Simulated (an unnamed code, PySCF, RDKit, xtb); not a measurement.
# CH3Cl2In: a search for the lowest isomer, part 2 of 2

Task: start from the formula CH3Cl2In, draw up candidate structures, narrow them down in stages, and characterise the one that lies lowest at 298.15 K.

xtb, the unnamed code and PySCF; isolated molecules. Earlier steps stand in the parts before.

### 11 c221d at CCSD(T)/def2-SVP

input.yaml

```yaml
crystal:
  periodic: [false, false, false]
  atoms:
    - {symbol: C, position_ang: [1.019134, 0.352988, 0.743777]}
    - {symbol: Cl, position_ang: [-0.544146, 0.207983, 1.667993]}
    - {symbol: Cl, position_ang: [0.028267, 1.044484, -2.824994]}
    - {symbol: In, position_ang: [0.523244, -0.585720, -1.160046]}
    - {symbol: H, position_ang: [1.801433, -0.153054, 1.322222]}
    - {symbol: H, position_ang: [1.251076, 1.418952, 0.635291]}
    - {symbol: H, position_ang: [0.280575, -2.219403, -1.635904]}
basis:
  gaussian:
    orbitals: def2-SVP
correlation:
  method: ccsd_t
  frozen_orbitals: {C: 1, Cl: 5, H: 0, In: 4}
```

The run is started by

```bash
$ dft run input.yaml --threads 1 --pin off --max-ram 2610MiB --events-out events.jsonl --progress --plain --runs-dir runs
```

Log, cut to the lines that bear on the results:

```text
Warning: RAYON_NUM_THREADS=1 ignored (pool sized by the plan → 1); use --threads N
Functional definition: HF
  name "HF"
[...]
958 factors; integrals over basis functions are off by at most 1.3e-3 eV
[...]
mean field -31225.92732359 eV, -1147.5316634480 hartree, gradient 4.0e-6 eV, S^2 0.000000; 0 other end points of the search recorded, 0 dependent functions left out
15 core orbitals not correlated: weight in the atoms' cores, before any rotation towards them, 1.000 or more for the frozen orbitals, at most 0.000 for the correlated occupied ones
reference -31225.92732359 eV, -1147.5316634480 hartree; 17, 17 occupied and 59, 59 virtual orbitals, 958 factors
second order -13.36357423 eV of doubles, -0.00000000 eV of singles
cycle   1  -14.19929349 eV  change   -8.4e-1 eV  update   8.5e-2
[...]
cycle   9  -14.63513910 eV  change   -2.7e-6 eV  update   2.5e-5
perturbative correction -0.39146591 eV, -0.0143861068 hartree
Total energy: -31240.95392859 eV, -1148.0838809966 hartree
```

It took 21 s on 1 thread of AMD EPYC (Zen 3), shared host; peak memory 0.32 GiB.

### 12 Putting it together

Energies in kcal/mol from c705a; G adds the thermal terms to the CCSD(T)/def2-SVP + MP2/def2-TZVPP - MP2/def2-SVP energy.

```
label               SMILES     spin  B3LYP-D3(BJ)/def2-SVP  HF/def2-SVP  MP2/def2-SVP  CCSD(T)/def2-SVP + MP2/def2-TZVPP - MP2/def2-SVP     G  share at equilibrium     T1
c705a  [CH3][In]([Cl])[Cl]  singlet                    0.0          0.0           0.0                                               0.0   0.0               100.0 %  0.010
c221d     Cl[CH2][InH][Cl]  singlet                   47.9         52.8          51.5                                              47.5  46.8               < 0.1 %  0.010
```

Lowest found: c705a, `[CH3][In]([Cl])[Cl]`, a singlet of point group C1. Bond lengths: C1–In4 2.157 Å, Cl2–In4 2.364 Å, Cl3–In4 2.364 Å, C1–H5 1.099 Å, C1–H6 1.098 Å, C1–H7 1.098 Å. Angles: C1–In4–Cl2 124.2°, C1–In4–Cl3 124.2°, Cl2–In4–Cl3 111.6°, In4–C1–H5 107.9°, In4–C1–H6 108.9°, In4–C1–H7 109.0°, H5–C1–H6 109.9°, H5–C1–H7 110.1°, H6–C1–H7 111.0°.

```xyz
7

C    -0.3659   -0.0268    0.4768
Cl   -3.2729    0.8942    3.0606
Cl   -1.3682   -2.4978    3.4550
In   -1.5783   -0.5087    2.1946
H     0.4861    0.5753    0.8226
H    -0.9702    0.5525   -0.2333
H    -0.0082   -0.9583    0.0195
```

### 13 Density, orbitals and dipole (PBE0/def2-TZVPD)

input.yaml

```yaml
crystal:
  periodic: [false, false, false]
  atoms:
    - {symbol: C, position_ang: [-0.365925, -0.026822, 0.476845]}
    - {symbol: Cl, position_ang: [-3.272857, 0.894198, 3.060557]}
    - {symbol: Cl, position_ang: [-1.368178, -2.497820, 3.455027]}
    - {symbol: In, position_ang: [-1.578338, -0.508714, 2.194562]}
    - {symbol: H, position_ang: [0.486074, 0.575268, 0.822581]}
    - {symbol: H, position_ang: [-0.970206, 0.552523, -0.233333]}
    - {symbol: H, position_ang: [-0.008193, -0.958257, 0.019463]}
basis:
  gaussian:
    orbitals: def2-TZVPD
hamiltonian:
  xc: {name: PBE0}
output:
  forces: true
  orbitals: {seedname: orbitals}
```

The run is started by

```bash
$ dft run input.yaml --threads 1 --pin off --max-ram 2610MiB --events-out events.jsonl --progress --plain --runs-dir runs
```

Log, cut to the lines that bear on the results:

```text
Warning: RAYON_NUM_THREADS=1 ignored (pool sized by the plan → 1); use --threads N
Functional definition: PBE0
  name "PBE0"
[...]
1456 factors; their error is unknown
[...]
mean field -31299.81179593 eV, -1150.2468677259 hartree, gradient 4.3e-5 eV, S^2 0.000000; 0 other end points of the search recorded, 0 dependent functions left out
[...]
reference -31299.81185030 eV, -1150.2468697241 hartree; 32, 32 occupied and 180, 180 virtual orbitals, 1456 factors
Total energy: -31299.81185030 eV, -1150.2468697241 hartree
Atom 0 at    -0.365925    -0.026822     0.476845 Å, force    -0.049479    -0.020917     0.070029 eV/Å
Atom 1 at    -3.272857     0.894198     3.060557 Å, force     0.357628    -0.301834    -0.179355 eV/Å
Atom 2 at    -1.368178    -2.497820     3.455027 Å, force    -0.049729     0.423140    -0.263358 eV/Å
Atom 3 at    -1.578338    -0.508714     2.194562 Å, force    -0.101211    -0.041576     0.141592 eV/Å
Atom 4 at     0.486074     0.575268     0.822581 Å, force    -0.233961    -0.166239    -0.112295 eV/Å
Atom 5 at    -0.970206     0.552523    -0.233333 Å, force     0.175515    -0.159381     0.206993 eV/Å
Atom 6 at    -0.008193    -0.958257     0.019463 Å, force    -0.098762     0.266806     0.136394 eV/Å
Dipole moment:     0.458376     0.181982    -0.653350 e Å
```

Wall time 35 s (1 thread of AMD EPYC (Zen 3), shared host); peak memory 0.6 GiB.

### 14 Frequencies after a tight-binding relaxation (GFN2-xTB)

start.xyz

```xyz
7
c705a
C     -0.365925    -0.026822     0.476845
Cl    -3.272857     0.894198     3.060557
Cl    -1.368178    -2.497820     3.455027
In    -1.578338    -0.508714     2.194562
H      0.486074     0.575268     0.822581
H     -0.970206     0.552523    -0.233333
H     -0.008193    -0.958257     0.019463
```

The run is started by

```bash
$ xtb start.xyz --gfn 2 --ohess tight
```

Log, cut to the lines that bear on the results:

```text
* xtb version 6.7.1
[...]
          :  # basis functions                  37          :
[...]
          :  # electrons                        24          :
[...]
          :  Hamiltonian                  GFN2-xTB          :
[...]
          :  net charge                          0          :
          :  unpaired electrons                  0          :
[...]
   *** convergence criteria satisfied after 13 iterations ***
[...]
   *** GEOMETRY OPTIMIZATION CONVERGED AFTER 6 ITERATIONS ***
[...]
   *** convergence criteria satisfied after 3 iterations ***
[...]
         ::                     SUMMARY                     ::
         :::::::::::::::::::::::::::::::::::::::::::::::::::::
         :: total energy             -14.077500976219 Eh    ::
         :: gradient norm              0.000111099664 Eh/a0 ::
         :: HOMO-LUMO gap              3.409540596127 eV    ::
         ::.................................................::
         :: SCC energy               -14.138154600412 Eh    ::
         :: -> isotropic ES            0.018471832538 Eh    ::
         :: -> anisotropic ES          0.000020708771 Eh    ::
         :: -> anisotropic XC          0.002387940395 Eh    ::
         :: -> dispersion             -0.004122079263 Eh    ::
         :: repulsion energy           0.060653624193 Eh    ::
         :: add. restraining           0.000000000000 Eh    ::
         :: total charge              -0.000000000000 e     ::
         :::::::::::::::::::::::::::::::::::::::::::::::::::::
[...]
        12        2.0000           -0.4234587             -11.5229 (HOMO)
        13                         -0.2981603              -8.1134 (LUMO)
[...]
     #   Z          covCN         q      C6AA      α(0)
     1   6 C        3.620    -0.142    23.751     7.027
     2  17 Cl       0.787    -0.169   104.321    15.624
     3  17 Cl       0.787    -0.169   104.318    15.624
     4  49 In       2.421     0.203   284.428    32.663
     5   1 H        0.926     0.089     1.887     2.148
     6   1 H        0.926     0.094     1.845     2.124
     7   1 H        0.926     0.094     1.838     2.120
[...]
          | TOTAL ENERGY              -14.077500976226 Eh   |
          | TOTAL ENTHALPY            -14.033549283353 Eh   |
          | TOTAL FREE ENERGY         -14.076954797361 Eh   |
          | GRADIENT NORM               0.000111148031 Eh/α |
[...]
```

### 15 Electronic excitations (TD-CAM-B3LYP/def2-SVPD)

An in-house driver calls PySCF's response routines at TD-CAM-B3LYP/def2-SVPD; it has no typed input.

Log:

```text
coarse grid: 33320 points
cycle   1  E = -1149.4339568716  dE = -2.077e+01  |g| = 1.846e+00  |ddm| = 1.362e+01
cycle   2  E = -1149.6172335487  dE = -1.833e-01  |g| = 1.785e+00  |ddm| = 7.370e+00
cycle   3  E = -1150.2190469371  dE = -6.018e-01  |g| = 8.307e-02  |ddm| = 2.275e+00
cycle   4  E = -1150.2204948163  dE = -1.448e-03  |g| = 4.974e-02  |ddm| = 2.305e-01
cycle   5  E = -1150.2211061009  dE = -6.113e-04  |g| = 7.408e-03  |ddm| = 6.906e-02
cycle   6  E = -1150.2211242175  dE = -1.812e-05  |g| = 3.708e-03  |ddm| = 1.783e-02
cycle   7  E = -1150.2211281739  dE = -3.956e-06  |g| = 7.912e-04  |ddm| = 5.145e-03
final grid: 64864 points
cycle   8  E = -1150.2210925425  dE = -1.342e-07  |g| = 7.297e-04  |ddm| = 2.650e-03
cycle   9  E = -1150.2210925475  dE = -4.999e-09  |g| = 7.304e-04  |ddm| = 1.917e-03
cycle  10  E = -1150.2210926948  dE = -1.473e-07  |g| = 4.083e-05  |ddm| = 9.675e-04
cycle  11  E = -1150.2210926954  dE = -6.016e-10  |g| = 1.815e-05  |ddm| = 6.342e-05
converged SCF energy = -1150.2210926954

Static polarisability (au): isotropic 78.087, principal 56.733 86.780 90.749

Singlet excitations
state   eV       nm        f      main configurations
  1   5.6943    217.7   0.03109   H-1->L 0.90
  2   5.7580    215.3   0.11282   H->L 0.66, H->L+1 0.20
  3   5.7727    214.8   0.00004   H-2->L 0.94
  4   5.7789    214.5   0.03542   H->L+1 0.77, H->L 0.17
  5   6.0512    204.9   0.00002   H-1->L+1 0.98
  6   6.1447    201.8   0.03961   H-3->L 0.91
  7   6.3593    195.0   0.00596   H-2->L+1 0.81, H-5->L 0.15
  8   6.6578    186.2   0.03150   H-3->L+1 0.56, H-4->L 0.38

Triplet excitations (Tamm-Dancoff, eV): 4.7989 5.2786 5.4479
```

The roots found:

```
excited state  energy (eV)  strength
            1        5.694    0.0311
            2        5.758    0.1128
            3        5.773    0.0000
            4        5.779    0.0354
            5        6.051    0.0000
            6        6.145    0.0396
            7        6.359    0.0060
            8        6.658    0.0315
```

### 16 The cation at the same geometry (PBE0/def2-TZVPD)

input.yaml: that of step 13 with these lines changed.

```diff
@@ -15,4 +15,5 @@
   xc: {name: PBE0}
-output:
-  forces: true
-  orbitals: {seedname: orbitals}
+magnetization:
+  spin_polarized: true
+  initial_magnetization: 1
+total_charge: 1
```

The run is started by

```bash
$ dft run input.yaml --threads 1 --pin off --max-ram 2610MiB --events-out events.jsonl --progress --plain --runs-dir runs
```

Log:

```text
Warning: RAYON_NUM_THREADS=1 ignored (pool sized by the plan → 1); use --threads N
[... 2 set-up lines as earlier in the session ...]
  parameter a = 0.25
  parameter kappa = 0.804
  parameter beta = 0.06672455060314922
  exchange = (1 - a)*pbe_x(kappa = kappa, mu = beta*pi^2/3) + a*exact_x
  correlation = pbe_c(beta = beta)
1456 factors; their error is unknown
mean field evaluation 1: about -31278.5068 eV, gradient 4.7e1 eV
mean field evaluation 2: about -31250.4606 eV, gradient 6.9e1 eV
mean field evaluation 4: about -31288.7559 eV, gradient 6.5e0 eV
mean field evaluation 8: about -31289.0131 eV, gradient 1.3e-1 eV
mean field evaluation 16: about -31289.0944 eV, gradient 1.5e-2 eV
mean field evaluation 32: about -31289.3936 eV, gradient 2.6e-5 eV
mean field -31289.39360242 eV, -1149.8640061762 hartree, gradient 1.9e-5 eV, S^2 0.765653; 6 other end points of the search recorded, 0 dependent functions left out
reference -31289.39364725 eV, -1149.8640078236 hartree; 32, 31 occupied and 180, 181 virtual orbitals, 1456 factors
Total energy: -31289.39364725 eV, -1149.8640078236 hartree
```

Wall time 2.6 min (1 thread of AMD EPYC (Zen 3), shared host); peak memory 0.78 GiB.

Difference from the parent: 10.42 eV.

### 17 The anion at the same geometry (PBE0/def2-TZVPD)

input.yaml: that of step 16 with these lines changed.

```diff
@@ -13,4 +13,2 @@
     orbitals: def2-TZVPD
-hamiltonian:
-  xc: {name: PBE0}
 magnetization:
@@ -18,2 +16,6 @@
   initial_magnetization: 1
-total_charge: 1
+total_charge: -1
+scf:
+  lower_state_search: off
+hamiltonian:
+  xc: {name: PBE0}
```

The run is started by

```bash
$ dft run input.yaml --threads 1 --pin off --max-ram 2610MiB --events-out events.jsonl --progress --plain --runs-dir runs
```

Log, cut to the lines that bear on the results:

```text
Warning: RAYON_NUM_THREADS=1 ignored (pool sized by the plan → 1); use --threads N
[... 2 set-up lines as earlier in the session ...]
[...]
1456 factors; their error is unknown
[...]
mean field -31300.33785634 eV, -1150.2662000894 hartree, gradient 9.2e-6 eV, S^2 0.752376; 0 other end points of the search recorded, 0 dependent functions left out
reference -31300.33789733 eV, -1150.2662015958 hartree; 33, 32 occupied and 179, 180 virtual orbitals, 1456 factors
Total energy: -31300.33789733 eV, -1150.2662015958 hartree
Checks for a lower state left out: stability, starts, cluster_reference, orbital_swaps, neighbouring_geometries, increment
```

Run time: 40 s. Hardware: 1 thread of AMD EPYC (Zen 3), shared host; peak memory 0.64 GiB.

Parent less the species with the added electron: 0.53 eV.

### 18 The triplet at the same geometry (PBE0/def2-TZVPD)

input.yaml

```yaml
crystal:
  periodic: [false, false, false]
  atoms:
    - symbol: C
      position_ang: [-0.365925, -0.026822, 0.476845]
    - symbol: Cl
      position_ang: [-3.272857, 0.894198, 3.060557]
    - symbol: Cl
      position_ang: [-1.368178, -2.497820, 3.455027]
    - symbol: In
      position_ang: [-1.578338, -0.508714, 2.194562]
    - symbol: H
      position_ang: [0.486074, 0.575268, 0.822581]
    - symbol: H
      position_ang: [-0.970206, 0.552523, -0.233333]
    - symbol: H
      position_ang: [-0.008193, -0.958257, 0.019463]
basis:
  gaussian: {orbitals: def2-TZVPD}
magnetization: {spin_polarized: true, initial_magnetization: 2}
hamiltonian: {xc: pbe0}
```

The run is started by

```bash
$ dft run input.yaml --threads 1 --pin off --max-ram 2610MiB --events-out events.jsonl --progress --plain --runs-dir runs
```

Log, cut to the lines that bear on the results:

```text
Warning: RAYON_NUM_THREADS=1 ignored (pool sized by the plan → 1); use --threads N
[... 7 set-up lines as earlier in the session ...]
1456 factors; their error is unknown
mean field evaluation 1: about -31286.5210 eV, gradient 4.1e1 eV
mean field evaluation 2: about -31266.5885 eV, gradient 6.3e1 eV
mean field evaluation 4: about -31293.0543 eV, gradient 1.8e1 eV
mean field evaluation 8: about -31295.0807 eV, gradient 4.1e-1 eV
mean field evaluation 16: about -31295.1679 eV, gradient 3.7e-3 eV
mean field evaluation 32: about -31295.0147 eV, gradient 8.5e-1 eV
mean field -31295.16791378 eV, -1150.0762082046 hartree, gradient 1.4e-5 eV, S^2 2.008785; 6 other end points of the search recorded, 0 dependent functions left out
reference -31295.16798137 eV, -1150.0762106887 hartree; 33, 31 occupied and 179, 181 virtual orbitals, 1456 factors
Total energy: -31295.16798137 eV, -1150.0762106887 hartree
```

It took 1.8 min on 1 thread of AMD EPYC (Zen 3), shared host; peak memory 0.77 GiB.

It lies 4.64 eV above the singlet.

### 19 Summary of results

This closing draws on all 2 parts.

| quantity | value |
| --- | --- |
| lowest structure found | [CH3][In]([Cl])[Cl], singlet, C1 |
| next finalist | Cl[CH2][InH][Cl], singlet, 46.8 kcal/mol higher in G |
| share at equilibrium, among the finalists | 100.0 % |
| funnel | 13 starts, 12 minima at GFN2-xTB, 8 screening runs, 3 relaxed, 2 ranked |
| harmonic wavenumbers, lowest and highest (B3LYP-D3(BJ)/def2-SVP) | 3 and 3185 cm⁻¹ |
| rotational constants, same geometry | 0.09191, 0.06146, 0.0371 cm⁻¹ |
| dipole moment (PBE0/def2-TZVPD) | 3.93 D |
| HOMO energy (PBE0/def2-TZVPD) | -8.56 eV |
| LUMO energy (PBE0/def2-TZVPD) | -2.02 eV |
| HOMO–LUMO gap (PBE0/def2-TZVPD) | 6.54 eV |
| lowest excitation (TD-CAM-B3LYP/def2-SVPD) | 5.69 eV (f = 0.031) |
| strongest of the states computed, same level | 5.76 eV (f = 0.113) |
| lowest triplet excitation, same level, Tamm-Dancoff | 4.80 eV |
| vertical ionisation energy | 10.42 eV |
| vertical electron affinity | 0.53 eV |
| vertical triplet less singlet | +4.64 eV |

**Reading.** The search ends on `[CH3][In]([Cl])[Cl]`. The margin of 46.8 kcal/mol over the next finalist is beyond the usual error of the last level; it says nothing of structures that weren't ranked. B3LYP-D3(BJ)/def2-SVP, HF/def2-SVP and MP2/def2-SVP already put its bonding pattern lowest among the structures in one piece. Spin-orbit coupling, which matters for elements this heavy, is left out. A candidate that fell apart on refinement lay below the next finalist; fragments are not ranked, and their entropy would favour them further. The search is not exhaustive (a finite list of starts, one conformer a finalist), so a lower isomer can't be ruled out. Patterns outside the rules of the enumeration were met only by chance.
